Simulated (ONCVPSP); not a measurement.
# An ONCV potential for Cu, from input to tests

Task: generate the file, and judge it by its errors in other configurations, its logarithmic derivatives, its ghosts and its cutoff.

The numbers are computed with ONCVPSP 4.0.1.1 (patched build) (LDA (Perdew-Wang 92), scalar-relativistic, spin-unpolarised reference atom).

## Step 1: Settings

Typed settings, in words:

```
element                 : copper (Cu, Z = 29)
type                    : optimised norm-conserving Vanderbilt (ONCV)
frozen core             : [Ne]
valence charge          : 19
reference configuration : 3s2 3p6 3d10 4s1
partial waves           : 3s+4s: rc 0.95 bohr, ncon 3, nbas 6, qcut 11.9 1/bohr, 2 projectors; 3p: rc 1.20 bohr, ncon 3, nbas 6, qcut 11.9 1/bohr, 1 projector; 3d: rc 0.90 bohr, ncon 5, nbas 9, qcut 14.8 1/bohr, 1 projector
local potential         : polynomial inside 0.75 bohr (lpopt 3, dvloc0 1 Ha)
core correction         : Teter function, fcfact 4.75, rcfact 1.25
```

The nodes and maxima of the atom's own shells, from an earlier all-electron run, set the scale for the radii.

All-electron outer shells of the reference configuration (LDA (PZ), scalar-relativistic, ld1.x):

```csv
shell,level (eV),outermost node (bohr),outermost maximum (bohr)
2p,-916.44,–,0.16
3s,-114.15,0.29,0.61
3p,-72.03,0.26,0.62
3d,-5.32,–,0.60
4s,-4.87,0.89,2.24
4p,-0.79,0.98,3.52
```

## Step 2: Generating the potential

Contents of Cu.dat:

```
# ATOM AND REFERENCE CONFIGURATION
# atsym  z   nc   nv     iexc    psfile
  Cu 29.00    3    4  -001012      upf
#
#   n    l    f
    1    0    2.00
    2    0    2.00
    2    1    6.00
    3    0    2.00
    3    1    6.00
    3    2   10.00
    4    0    1.00
#
# PSEUDOPOTENTIAL AND OPTIMIZATION
# lmax
    2
#
#   l,   rc,      ep,       ncon, nbas, qcut
    0    0.95    0.00    3    6   11.90
    1    1.20    0.00    3    6   11.90
    2    0.90    0.00    5    9   14.80
#
# LOCAL POTENTIAL
# lloc, lpopt,  rc(5),   dvloc0
    4    3    0.75    1.00
#
# VANDERBILT-KLEINMAN-BYLANDER PROJECTORs
# l, nproj, debl
    0    2    2.10
    1    1    2.50
    2    1    1.10
#
# MODEL CORE CHARGE
# icmod, fcfact, rcfact
    3    4.75    1.25
#
# LOG DERIVATIVE ANALYSIS
# epsh1, epsh2, depsh
   -6.00    5.00    0.04
#
# OUTPUT GRID
# rlmax, drl
    6.00    0.01
#
# TEST CONFIGURATIONS
# ncnf
    4
# nvcnf
#   n    l    f
    4
    3    0    2.00
    3    1    6.00
    3    2   10.00
    4    0    0.00
#
    4
    3    0    2.00
    3    1    6.00
    3    2    9.00
    4    0    0.00
#
    4
    3    0    2.00
    3    1    6.00
    3    2    8.00
    4    0    0.00
#
    4
    3    0    2.00
    3    1    6.00
    3    2    9.00
    4    0    1.00
#
```

Started as:

```sh
$ oncvpsp.x < Cu.dat > Cu.out
```

The output, Cu.out (without the consistency checks and plot data):

```text
ONCVPSP  (Optimized Norm-Conservinng Vanderbilt PSeudopotential)
scalar-relativistic version 4.0.1.1, modified

#   n    l    f        energy (Ha)
    1    0    2.00    -3.2461996E+02
    2    0    2.00    -3.8968717E+01
    2    1    6.00    -3.3678021E+01
    3    0    2.00    -4.1949477E+00
    3    1    6.00    -2.6471307E+00
    3    2   10.00    -1.9566612E-01
    4    0    1.00    -1.7853985E-01

Reference configufation results
  iterations    39
  all-electron total energy (Ha)   -1.65226354D+03

Begin loop to  construct optimized pseudo wave functions
and semi-local pseudopoentials for all angular momenta

Calculating optimized projector #   1

 for l=   0

    Fraction of norm inside rc  0.825136
    Optimizing pswf for qcut=  11.90 a_B^-1,  ecut=  70.81 Ha
    Residual kinetic energy error=  1.77D-05 Ha

    Energy error per electron        Cutoff
         Ha          eV             Ha
         0.01000     0.27211       43.45
         0.00100     0.02721       54.74
         0.00010     0.00272       63.27
         0.00001     0.00027      113.24

Calculating optimized projector #   2

 for l=   0

    Fraction of norm inside rc  0.022933
    Optimizing pswf for qcut=  11.90 a_B^-1,  ecut=  70.81 Ha
    Residual kinetic energy error=  2.49D-06 Ha

    Energy error per electron        Cutoff
         Ha          eV             Ha
         0.01000     0.27211       26.46
         0.00100     0.02721       44.46
         0.00010     0.00272       56.70
         0.00001     0.00027       65.58

Calculating optimized projector #   1

 for l=   1

    Fraction of norm inside rc  0.913765
    Optimizing pswf for qcut=  11.90 a_B^-1,  ecut=  70.83 Ha
    Residual kinetic energy error=  7.87D-08 Ha

    Energy error per electron        Cutoff
         Ha          eV             Ha
         0.01000     0.27211       35.72
         0.00100     0.02721       45.08
         0.00010     0.00272       53.22
         0.00001     0.00027       59.79

Calculating optimized projector #   1

 for l=   2

    Fraction of norm inside rc  0.526743
    Optimizing pswf for qcut=  14.79 a_B^-1,  ecut= 109.39 Ha
    Residual kinetic energy error=  7.76D-04 Ha

    Energy error per electron        Cutoff
         Ha          eV             Ha
         0.01000     0.27211       89.55
         0.00100     0.02721      107.05
         0.00010     0.00272      323.56
         0.00001     0.00027      596.30

Construct Vanderbilt / Kleinmman-Bylander projectors

B matrix Hermiticity error, ll=   0
   1   2    4.5016E-04

  Orthonormal projector coefficients  1.9926E+01  2.9371E+00

Model core correction analysis
  based on d2Exc/dn_idn_j

d2excae - all-electron derivatives

   -4.111604D-02   -3.848420D-02   -2.743010D-02   -1.784614D-03
   -3.848430D-02   -3.698857D-02   -2.694409D-02   -2.188155D-03
   -2.743036D-02   -2.694427D-02   -2.406293D-02   -7.434485D-03
   -1.784612D-03   -2.188100D-03   -7.431552D-03   -3.348891D-02

d2excps - pseudofunction derivatives with no core correction

   -4.370782D-02   -4.119536D-02   -3.119919D-02   -1.952868D-03
   -4.119549D-02   -3.943086D-02   -3.055507D-02   -2.330750D-03
   -3.119946D-02   -3.055526D-02   -2.640524D-02   -7.597085D-03
   -1.952881D-03   -2.330699D-03   -7.594155D-03   -3.349710D-02

rms 2nd derivative error    2.338673E-03

rmatch, rhocmatch    0.3479   82.6547

Teter function model core charge with specified parameters

d2excps - pseudofunction derivatives with core correction

   -4.055405D-02   -3.887045D-02   -2.962571D-02   -1.784844D-03
   -3.887050D-02   -3.755026D-02   -2.921162D-02   -2.208269D-03
   -2.962593D-02   -2.921178D-02   -2.540261D-02   -7.515078D-03
   -1.784839D-03   -2.208213D-03   -7.512146D-03   -3.348811D-02

rms 2nd derivative error    1.190135E-03

Pseudoatom total energy -196.713684

Diagnostic tests using Vanderbilt-Kleinman-Bylander pseudopotentials
  1 or more projectors used as specified by nproj input data

   l    rcore       rmatch      e in        delta e   norm test  slope test

   0   0.9503571   0.9792120  -4.1949477   0.0000164   1.0002369   1.0002629
   0   0.9503571   0.9792120  -0.1785398   0.0000094   1.0001143   1.0000960

   1   1.2000741   1.2365110  -2.6471307  -0.0000100   0.9999925   0.9999986

   2   0.9005441   0.9278866  -0.1956661   0.0000094   1.0000066   1.0000078

 Testing for bound ghosts
   n   l    E NL Schr. Eq   E Basis Diag.   E Cutoff

   1   0       -4.194931       -4.194844    140.79
   2   0       -0.178530        0.365878    140.79

   2   1       -2.647141       -2.646940     69.60

   3   2       -0.195657       -0.153916    424.15

 Testing for highly-localized positive-energy ghosts
       l    <radius>/rc     E Basis Diag.   E Cutoff

Test configuration 0

   n   l     f        eae           eps        diff
   1   0  2.0000 -324.61996195
   2   0  2.0000  -38.96871653
   2   1  6.0000  -33.67802090
   3   0  2.0000   -4.19494765   -4.19493124    1.64D-05
   3   1  6.0000   -2.64713068   -2.64714072   -1.00D-05
   3   2 10.0000   -0.19566612   -0.19565668    9.45D-06
   4   0  1.0000   -0.17853985   -0.17853048    9.37D-06

    Total energies and differences
      AE_ref= -1.65226354D+03  AE_tst= -1.65226354D+03  dif=  0.00D+00
      PS_ref= -1.96713684D+02  PS_tst= -1.96713684D+02  dif=  2.56D-13
      PSP excitation error= -2.56D-13

Test configuration 1

   n   l     f        eae           eps        diff
   1   0  2.0000 -324.93950587
   2   0  2.0000  -39.27851046
   2   1  6.0000  -33.98869132
   3   0  2.0000   -4.51415194   -4.51364794    5.04D-04
   3   1  6.0000   -2.96742625   -2.96701207    4.14D-04
   3   2 10.0000   -0.51474213   -0.51472491    1.72D-05

    Total energies and differences
      AE_ref= -1.65226354D+03  AE_tst= -1.65195377D+03  dif=  3.10D-01
      PS_ref= -1.96713684D+02  PS_tst= -1.96403970D+02  dif=  3.10D-01
      PSP excitation error=  4.88D-05

Test configuration 2

   n   l     f        eae           eps        diff
   1   0  2.0000 -325.56606652
   2   0  2.0000  -39.91728589
   2   1  6.0000  -34.62600406
   3   0  2.0000   -5.13741963   -5.13769271   -2.73D-04
   3   1  6.0000   -3.58579148   -3.58607603   -2.85D-04
   3   2  9.0000   -1.10195248   -1.10210540   -1.53D-04

    Total energies and differences
      AE_ref= -1.65226354D+03  AE_tst= -1.65115671D+03  dif=  1.11D+00
      PS_ref= -1.96713684D+02  PS_tst= -1.95606787D+02  dif=  1.11D+00
      PSP excitation error= -6.73D-05

Test configuration 3

psatom: WARNING lschvkbb convergence error n,l,iter=   3   2   3
ea(ii),et,emin,emax -1.956567E-01 -2.152223E-01 -2.152223E-01 -2.152223E-01
run_config: WARNING for fully non-local PS atom, stg. 1
 WARNING no output for configuration 4

Test configuration 4

   n   l     f        eae           eps        diff
   1   0  2.0000 -325.16106617
   2   0  2.0000  -39.52375954
   2   1  6.0000  -34.23148671
   3   0  2.0000   -4.73655869   -4.73718867   -6.30D-04
   3   1  6.0000   -3.18461242   -3.18522395   -6.12D-04
   3   2  9.0000   -0.70584087   -0.70587405   -3.32D-05
   4   0  1.0000   -0.51184258   -0.51186928   -2.67D-05

    Total energies and differences
      AE_ref= -1.65226354D+03  AE_tst= -1.65182606D+03  dif=  4.37D-01
      PS_ref= -1.96713684D+02  PS_tst= -1.96276207D+02  dif=  4.37D-01
      PSP excitation error=  2.47D-06
```

Wall time 3.4 s (1 thread of Neoverse-N1, shared host).

Partial waves on a coarse radial grid (AE all-electron, PS pseudo):

| r (bohr) | 3p AE | 3p PS |
| --- | --- | --- |
| 0.060 | -0.4120 | 0.0326 |
| 0.120 | -0.6553 | 0.1262 |
| 0.180 | -0.5025 | 0.2693 |
| 0.240 | -0.1384 | 0.4450 |
| 0.300 | 0.2711 | 0.6337 |
| 0.360 | 0.6327 | 0.8159 |
| 0.420 | 0.9086 | 0.9747 |
| 0.480 | 1.0938 | 1.0979 |
| 0.540 | 1.1989 | 1.1794 |
| 0.600 | 1.2401 | 1.2186 |
| 0.660 | 1.2331 | 1.2183 |
| 0.720 | 1.1930 | 1.1861 |
| 0.780 | 1.1310 | 1.1297 |
| 0.840 | 1.0562 | 1.0576 |
| 0.900 | 0.9749 | 0.9769 |
| 0.960 | 0.8917 | 0.8932 |
| 1.020 | 0.8098 | 0.8106 |
| 1.080 | 0.7312 | 0.7314 |
| 1.140 | 0.6570 | 0.6571 |
| 1.200 | 0.5882 | 0.5882 |
| 1.260 | 0.5248 | 0.5248 |
| 1.320 | 0.4670 | 0.4670 |
| 1.380 | 0.4146 | 0.4146 |
| 1.440 | 0.3674 | 0.3674 |
| 1.500 | 0.3250 | 0.3250 |
| 1.560 | 0.2871 | 0.2871 |

Densities times 4π (e/bohr³); a dash where the program caps the true core:

| r (bohr) | pseudo valence | true core | model core |
| --- | --- | --- | --- |
| 0.060 | 8.731 | – | 369.6 |
| 0.180 | 30.32 | – | 226.3 |
| 0.300 | 70.17 | 186.2 | 80.56 |
| 0.420 | 89.6 | 23.39 | 14.39 |
| 0.540 | 75.36 | 2.694 | 0.8328 |
| 0.660 | 50.21 | 0.2985 | 0.0006226 |
| 0.780 | 30.93 | 0.03302 | 0.004144 |
| 0.900 | 18.41 | 0.003657 | 0.0001489 |
| 1.020 | 10.86 | 0.0004097 | 0.0001377 |
| 1.140 | 6.513 | 4.679e-05 | 2.841e-05 |
| 1.260 | 4.022 | 5.443e-06 | 7.572e-06 |
| 1.380 | 2.57 | 6.649e-07 | 0 |
| 1.500 | 1.705 | 1e-07 | 0 |

## Step 3: Transferability, from the output's test configurations

1 test gave no usable energy difference (3s2 3p6 3d8 4s0).

Energies count from the reference configuration 3s2 3p6 3d10 4s1; the error is all-electron less pseudo.

| valence configuration | charge | ΔE all-electron (eV) | error AE − PS (meV) |
| --- | --- | --- | --- |
| 3s2 3p6 3d10 4s0 | +1 | 8.429 | +1.3 |
| 3s2 3p6 3d9 4s0 | +2 | 30.118 | -1.8 |
| 3s2 3p6 3d9 4s1 | +1 | 11.904 | +0.1 |

## Step 4: Logarithmic derivatives

Taken from the files of the generation run. The phase is arctan(r·R′/R) of the radial function R, unwrapped, with energies in Ha. A pole is an energy at which the radial function vanishes at the test radius. The pseudo phase is shifted by a multiple of π to meet the all-electron one at the reference energy. Levels narrower than the energy grid can be missing from the poles. The last column is the largest difference on the grid between −0.5 and +0.5 Ha.

| channel | radius (bohr) | reference (Ha) | poles AE | poles PS | window around the reference with phases within 0.05 rad (Ha) | largest difference near zero (rad) |
| --- | --- | --- | --- | --- | --- | --- |
| s | 0.96 | -0.18 | -1.50 | -1.50 | the whole range | 0.000 |
| p | 1.21 | -2.65 | -1.79 | -1.79 | below 2.8 | 0.004 |
| d | 0.91 | -0.20 | 2.88 | 2.98 | the whole range | 0.001 |

Phases (rad) along the scan:

| E (Ha) | p AE | p PS | s AE | s PS |
| --- | --- | --- | --- | --- |
| -5.96 | 1.144 | 1.143 | -0.404 | -0.404 |
| -5.40 | 1.075 | 1.075 | -0.783 | -0.783 |
| -4.84 | 0.961 | 0.960 | -1.044 | -1.044 |
| -4.28 | 0.732 | 0.731 | -1.215 | -1.215 |
| -3.72 | 0.157 | 0.154 | -1.331 | -1.331 |
| -3.16 | -0.805 | -0.805 | -1.415 | -1.415 |
| -2.60 | -1.302 | -1.302 | -1.478 | -1.478 |
| -2.04 | -1.512 | -1.512 | -1.529 | -1.529 |
| -1.48 | -1.630 | -1.631 | -1.572 | -1.572 |
| -0.92 | -1.715 | -1.716 | -1.609 | -1.609 |
| -0.36 | -1.787 | -1.789 | -1.643 | -1.643 |
| 0.20 | -1.859 | -1.862 | -1.674 | -1.674 |
| 0.76 | -1.940 | -1.945 | -1.704 | -1.704 |
| 1.32 | -2.042 | -2.051 | -1.734 | -1.734 |
| 1.88 | -2.183 | -2.200 | -1.766 | -1.766 |
| 2.44 | -2.396 | -2.429 | -1.798 | -1.798 |
| 3.00 | -2.730 | -2.790 | -1.835 | -1.835 |
| 3.56 | -3.194 | -3.279 | -1.875 | -1.875 |
| 4.12 | -3.651 | -3.727 | -1.922 | -1.922 |
| 4.68 | -3.971 | -4.027 | -1.978 | -1.978 |

## Step 5: Convergence and ghost test

Read off the output, the cutoffs (Ha) at which the residual kinetic energy of the hardest occupied pseudo-wave falls to 1 and 0.1 mHa per electron: 107 Ha and 324 Ha.

The program's own ghost test: no bound ghost flagged; no localised positive-energy state flagged.

Cutoff (Ha) at which the first wave of each channel reaches a given error (Ha per electron):

| error | s | p | d |
| --- | --- | --- | --- |
| 1.0e-02 | 43.4 | 35.7 | 89.6 |
| 3.2e-03 | 49.5 | 40.5 | 98.4 |
| 1.0e-03 | 54.7 | 45.1 | 107.0 |
| 3.2e-04 | 59.3 | 49.4 | 164.6 |
| 1.0e-04 | 63.3 | 53.2 | 323.6 |
| 3.2e-05 | 68.0 | 56.5 | 365.3 |
| 1.0e-05 | 113.2 | 59.8 | 596.3 |

## Step 6: Results

| quantity | value |
| --- | --- |
| cutoffs for 1 and 0.1 mHa per electron, occupied waves | 107 Ha and 324 Ha |
| bound ghosts | none found |
| GHOST(+) flags | none at low energy |
| largest test error (AE − PS) | -1.8 meV, for 3s2 3p6 3d9 4s0 (1 test unsolved) |
| largest phase difference near zero energy, channels read | 0.004 rad |
| rms error of d²Exc/dn², without and with the model core | 2.34 and 1.19 mHa |

**Reading.** The worst unpolarised test, 3s2 3p6 3d9 4s0, is off by 1.8 meV on 30.1 eV; by total energies transferability rates as very good where solved. Of the tests 1 gave no usable energy difference, which is a warning in itself. By its cutoff, 107 Ha for the looser tolerance, it is very hard. The tighter tolerance needs 324 Ha, and converged work needs a cutoff nearer that. At the looser tolerance the 3d wave is the slowest; 3s needs 55 Ha. No bound ghost shows below the valence levels. Near zero energy the phases of the channels with partial waves agree within 0.004 rad.
